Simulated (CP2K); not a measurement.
# One shape, several levels: CH4O3Si (SMILES O[Si]1(O)CO1)

Wanted: a comparison of 3 runs (AM1, GFN2-xTB, GFN1-xTB) of CH4O3Si. 

Program for the calculation: CP2K 2026.2.

1 further run of the same task is left out (set aside as unsound or not needed).

## Step 1: Starting point

CH4O3Si: 9 atoms, total charge 0, spin state singlet. As SMILES, `O[Si]1(O)CO1`. Geometry: relaxed at GFN2-xTB. This is one conformer, not always the lowest.

Bond lengths: O1–Si2 1.610 Å, Si2–O3 1.610 Å, Si2–C4 1.837 Å, Si2–O5 1.644 Å, C4–O5 1.499 Å, O1–H6 0.954 Å, O3–H7 0.954 Å, C4–H8 1.081 Å, C4–H9 1.081 Å. Some angles: O1–Si2–O3 106.1°, O1–Si2–C4 124.8°, O1–Si2–O5 120.5°, O3–Si2–C4 124.8°, O3–Si2–O5 120.5°, C4–Si2–O5 50.7°, Si2–C4–O5 58.0°, Si2–O5–C4 71.4°, Si2–O1–H6 118.9°, Si2–O3–H7 118.9°.

## Step 2: Energy and forces at AM1 (run 1)

File calc.inp:

```
&GLOBAL
  PROJECT_NAME calc
  RUN_TYPE ENERGY_FORCE
  PRINT_LEVEL MEDIUM
&END GLOBAL
&FORCE_EVAL
  METHOD QS
  &DFT
    &QS
      METHOD AM1
      EPS_DEFAULT 1.0E-10
      &SE
        &COULOMB
          CUTOFF [angstrom] 50
          RC_RANGE [angstrom] 0
        &END COULOMB
        &EXCHANGE
          CUTOFF [angstrom] 50
          RC_RANGE [angstrom] 0
        &END EXCHANGE
      &END SE
    &END QS
    &POISSON
      PERIODIC NONE
      POISSON_SOLVER ANALYTIC
    &END POISSON
    &SCF
      SCF_GUESS ATOMIC
      EPS_SCF 1.0E-05
      MAX_SCF 150
      ADDED_MOS 4
      &DIAGONALIZATION
        ALGORITHM STANDARD
      &END DIAGONALIZATION
      &MIXING
        METHOD DIRECT_P_MIXING
        ALPHA 0.4
      &END MIXING
    &END SCF
    &PRINT
      &MOMENTS
        PERIODIC F
        REFERENCE COM
        MAX_MOMENT 1
      &END MOMENTS
      &MO ON
        ENERGIES T
        OCCUPATION_NUMBERS T
        NDIGITS 6
        &EACH
          QS_SCF 0
        &END EACH
        ADD_LAST NUMERIC
      &END MO
      &HIRSHFELD OFF
      &END HIRSHFELD
    &END PRINT
  &END DFT
  &SUBSYS
    &CELL
      ABC 16.1 13.8 15.6
      PERIODIC NONE
    &END CELL
    &COORD
      O     -0.904830     0.240110    -1.714940
      Si     0.121800     0.065600    -0.487060
      O      1.572920    -0.163120    -1.146990
      C     -0.352210    -0.455270     1.209650
      O     -0.043510     0.972750     0.873670
      H     -1.723000     0.709620    -1.569740
      H      2.351180     0.021700    -0.626500
      H      0.356680    -0.836440     1.930630
      H     -1.379030    -0.554950     1.531280
    &END COORD
    &TOPOLOGY
      &CENTER_COORDINATES
      &END CENTER_COORDINATES
    &END TOPOLOGY
  &END SUBSYS
  &PRINT
    &FORCES ON
    &END FORCES
  &END PRINT
&END FORCE_EVAL
```

Run with:

```sh
$ OMP_NUM_THREADS=1 cp2k.psmp -i calc.inp -o calc.out
```

The log of the run:

```text
CP2K| version string:                                       CP2K version 2026.2
[...]
 GLOBAL| Method name                                                        CP2K
[...]
 GLOBAL| Run type                                                   ENERGY_FORCE
[...]
                             - Atoms:                                          9
[...]
                             - Spherical basis functions:                     24
[...]
 Number of electrons:                                                         30
[...]
     1 P_Mix/Diag. 0.40E+00    0.0     0.78235143       -38.3639597385 -3.84E+01
[...]
    16 DIIS/Diag.  0.14E-05    0.0     0.00000571       -45.1582015786 -5.81E-10
  *** SCF run converged in    16 steps ***
  Core-core repulsion energy [eV]:                           2211.93481815596033
  Core Hamiltonian energy [eV]:                             -2075.29734966901469
  Two-electron integral energy [eV]:                        -2730.90925182912497
  Electronic energy [eV]:                                   -3440.75197558357695
  Total energy [eV]:                                        -1228.81715742761685
  Atomic reference energy [eV]:                              1222.59812303203353
  Heat of formation [kcal/mol]:                              -143.41435151026698
[...]
 SE_DIPOLE| Moment [Debye]          0.03944826       0.60559839       0.21109440
 SE_DIPOLE| Derivative [a.u.]       0.00000000       0.00000000       0.00000000
 ENERGY| Total FORCE_EVAL ( QS ) energy [hartree]            -45.158201578670159
[...]
```

Run time: 0.26 s. Hardware: 1 thread of Arm Neoverse V1, shared host.

## Step 3: A single-point energy at GFN2-xTB (run 2)

File calc.inp:

```
&FORCE_EVAL
 METHOD Quickstep
 &DFT
  &QS
   METHOD XTB
   EPS_DEFAULT 1.0E-10
   &XTB
    GFN_TYPE TBLITE
    &TBLITE
     METHOD GFN2
    &END
    CHECK_ATOMIC_CHARGES F
   &END
  &END
  &POISSON
   PERIODIC NONE
   POISSON_SOLVER ANALYTIC
  &END
  &SCF
   SCF_GUESS ATOMIC
   EPS_SCF 1.0E-09
   MAX_SCF 150
   ADDED_MOS 4
   &DIAGONALIZATION
    ALGORITHM STANDARD
   &END
   &MIXING
    METHOD DIRECT_P_MIXING
    ALPHA 0.4
   &END
  &END
  &PRINT
   &MOMENTS
    PERIODIC F
    REFERENCE COM
    MAX_MOMENT 1
   &END
   &MO ON
    ENERGIES T
    OCCUPATION_NUMBERS T
    NDIGITS 6
    &EACH
     QS_SCF 0
    &END
    ADD_LAST NUMERIC
   &END
   &HIRSHFELD OFF
   &END
  &END
 &END
 &SUBSYS
  &CELL
   ABC 12.1 9.8 11.6
   PERIODIC NONE
  &END
  &COORD
   O      4.831080     5.071955     3.977215
   Si     5.857710     4.897445     5.205095
   O      7.308830     4.668725     4.545165
   C      5.383700     4.376575     6.901805
   O      5.692400     5.804595     6.565825
   H      4.012910     5.541465     4.122415
   H      8.087090     4.853545     5.065655
   H      6.092590     3.995405     7.622785
   H      4.356880     4.276895     7.223435
  &END
 &END
&END

&GLOBAL
 PROJECT calc
 RUN_TYPE ENERGY
 PRINT_LEVEL MEDIUM
&END
```

Run with:

```sh
$ OMP_NUM_THREADS=1 cp2k.psmp calc.inp > calc.out
```

The log of the run:

```text
CP2K| version string:                                       CP2K version 2026.2
[...]
 GLOBAL| Method name                                                        CP2K
[...]
 GLOBAL| Run type                                                         ENERGY
[...]
                             - Atoms:                                          9
[...]
                             - Spherical basis functions:                     29
[...]
 Number of electrons:                                                         30
[...]
  *** SCF run converged in    23 steps ***
[...]
  Fermi energy:                                                -0.19846844440515
[...]
 TB_DIPOLE| Moment [Debye]         -0.01700196      -0.92190549      -0.54778460
 TB_DIPOLE| Derivative [a.u.]       0.00000000       0.00000000       0.00000000
[...]
 ENERGY| Total FORCE_EVAL ( QS ) energy [hartree]            -18.171792717580043
[...]
```

It took 0.3 s on 1 thread of Arm Neoverse V1, shared host.

## Step 4: Energy and gradient at GFN1-xTB (run 3)

File molecule.xyz:

```xyz
9

O     -0.904830     0.240110    -1.714940
Si     0.121800     0.065600    -0.487060
O      1.572920    -0.163120    -1.146990
C     -0.352210    -0.455270     1.209650
O     -0.043510     0.972750     0.873670
H     -1.723000     0.709620    -1.569740
H      2.351180     0.021700    -0.626500
H      0.356680    -0.836440     1.930630
H     -1.379030    -0.554950     1.531280
```

File run.inp:

```
&GLOBAL
  PROJECT_NAME run
  RUN_TYPE ENERGY_FORCE
  PRINT_LEVEL MEDIUM
&END GLOBAL

&FORCE_EVAL
  METHOD QS
  &DFT
    ! Quickstep
    &QS
      METHOD XTB
      EPS_DEFAULT 1.0E-10
      &XTB
        GFN_TYPE 1
        CHECK_ATOMIC_CHARGES F
      &END XTB
    &END QS
    ! no periodic images
    &POISSON
      PERIODIC NONE
      POISSON_SOLVER ANALYTIC
    &END POISSON
    &SCF
      SCF_GUESS ATOMIC
      EPS_SCF 1.0E-06
      MAX_SCF 100
      ADDED_MOS 8
      EPS_DIIS 0.5
      &DIAGONALIZATION
        ALGORITHM STANDARD
      &END DIAGONALIZATION
      &MIXING
        METHOD BROYDEN_MIXING
        ALPHA 0.2
        NBUFFER 8
      &END MIXING
    &END SCF
    &PRINT
      &MOMENTS
        PERIODIC F
        REFERENCE COM
        MAX_MOMENT 1
      &END MOMENTS
      &MO ON
        ENERGIES T
        OCCUPATION_NUMBERS T
        NDIGITS 6
        &EACH
          QS_SCF 0
        &END EACH
        ADD_LAST NUMERIC
      &END MO
      &HIRSHFELD OFF
      &END HIRSHFELD
    &END PRINT
  &END DFT
  &SUBSYS
    ! box in angstrom
    &CELL
      ABC 14.1 11.8 13.6
      PERIODIC NONE
    &END CELL
    &TOPOLOGY
      COORD_FILE_NAME molecule.xyz
      COORD_FILE_FORMAT XYZ
      &CENTER_COORDINATES
      &END CENTER_COORDINATES
    &END TOPOLOGY
  &END SUBSYS
  ! extra output
  &PRINT
    &FORCES ON
    &END FORCES
  &END PRINT
&END FORCE_EVAL
```

Run with:

```sh
$ OMP_NUM_THREADS=1 cp2k.psmp run.inp > run.out
```

The log of the run:

```text
CP2K| version string:                                       CP2K version 2026.2
[...]
 GLOBAL| Method name                                                        CP2K
[...]
 GLOBAL| Run type                                                   ENERGY_FORCE
[...]
                             - Atoms:                                          9
[...]
                             - Spherical basis functions:                     33
[...]
 Number of electrons:                                                         30
[...]
     1 NoMix/Diag. 0.20E+00    0.0     1.34378086       -19.9607951546 -2.00E+01
[...]
    41 Broy./Diag. 0.20E+00    0.0     0.00000066       -20.3514716437  2.11E-06
  *** SCF run converged in    41 steps ***
[...]
 ENERGY| Total FORCE_EVAL ( QS ) energy [hartree]            -20.351473310241605
 FORCES| Atomic forces [hartree/bohr]
 FORCES|   Atom     x               y               z               |f|
 FORCES|      1 -5.87862147E-03  5.93164650E-03  6.11232696E-03   1.03490657E-02
 FORCES|      2 -9.61929079E-04 -1.01173343E-02 -2.44852224E-03   1.04537563E-02
 FORCES|      3  3.99271144E-03  3.88080103E-03  8.63777996E-03   1.02768480E-02
 FORCES|      4  9.79366560E-04 -1.33452715E-02 -1.40379644E-02   1.93938102E-02
 FORCES|      5  2.51733304E-03  1.96333061E-02  2.96002909E-03   2.00141312E-02
 FORCES|      6 -2.44517431E-03 -1.77341396E-03 -8.42366430E-03   8.94885438E-03
 FORCES|      7  5.20037007E-03 -2.77017675E-03 -6.75541868E-03   8.96400633E-03
 FORCES|      8  7.24182572E-04 -1.11688205E-03  7.51984261E-03   7.63674661E-03
 FORCES|      9 -4.12823881E-03 -3.22675147E-04  6.43559098E-03   7.65266660E-03
 FORCES| Sum    -1.51788304E-16  2.66767945E-16 -3.46944695E-18
 FORCES| Total atomic force                                       3.06947654E-16
[...]
```

It took 0.36 s on 1 thread of Arm Neoverse V1, shared host.

## Step 5: All runs side by side

```tsv
run	level	task	SCF convergence threshold	energy (Eh)	dipole moment (D)	HOMO energy (eV)	LUMO energy (eV)	wall time
1	AM1	gradient	1e-05	-45.158202	0.64	-9.69	0.65	0.26 s
2	GFN2-xTB	energy	1e-09	-18.171793	1.07	-10.34	-4.50	0.3 s
3	GFN1-xTB	gradient	1e-06	-20.351473	1.24	-10.85	-5.37	0.36 s
```

## Step 6: Results

| quantity | value |
| --- | --- |
| run 3: total energy | -20.35147 Eh |
| run 3: dipole moment (from atomic charges alone) | 1.24 D |
| run 3: HOMO energy | -10.85 eV |
| run 3: LUMO energy | -5.37 eV |
| run 3: HOMO–LUMO gap | 5.48 eV |
| run 3: dispersion energy | -6.41 kJ/mol |
| run 3: largest force on an atom | 1.029 eV/Å |

**Reading.** The dipole moment (its size) runs from 0.64 D (AM1) to 1.24 D (GFN1-xTB). Some of these are taken from atomic charges alone. The HOMO–LUMO gap runs from 5.48 eV (GFN1-xTB) to 10.35 eV (AM1). Force-field and semi-empirical energies have zeros of their own, so their totals don't compare. All runs together took 0.92 s, the longest 0.36 s.
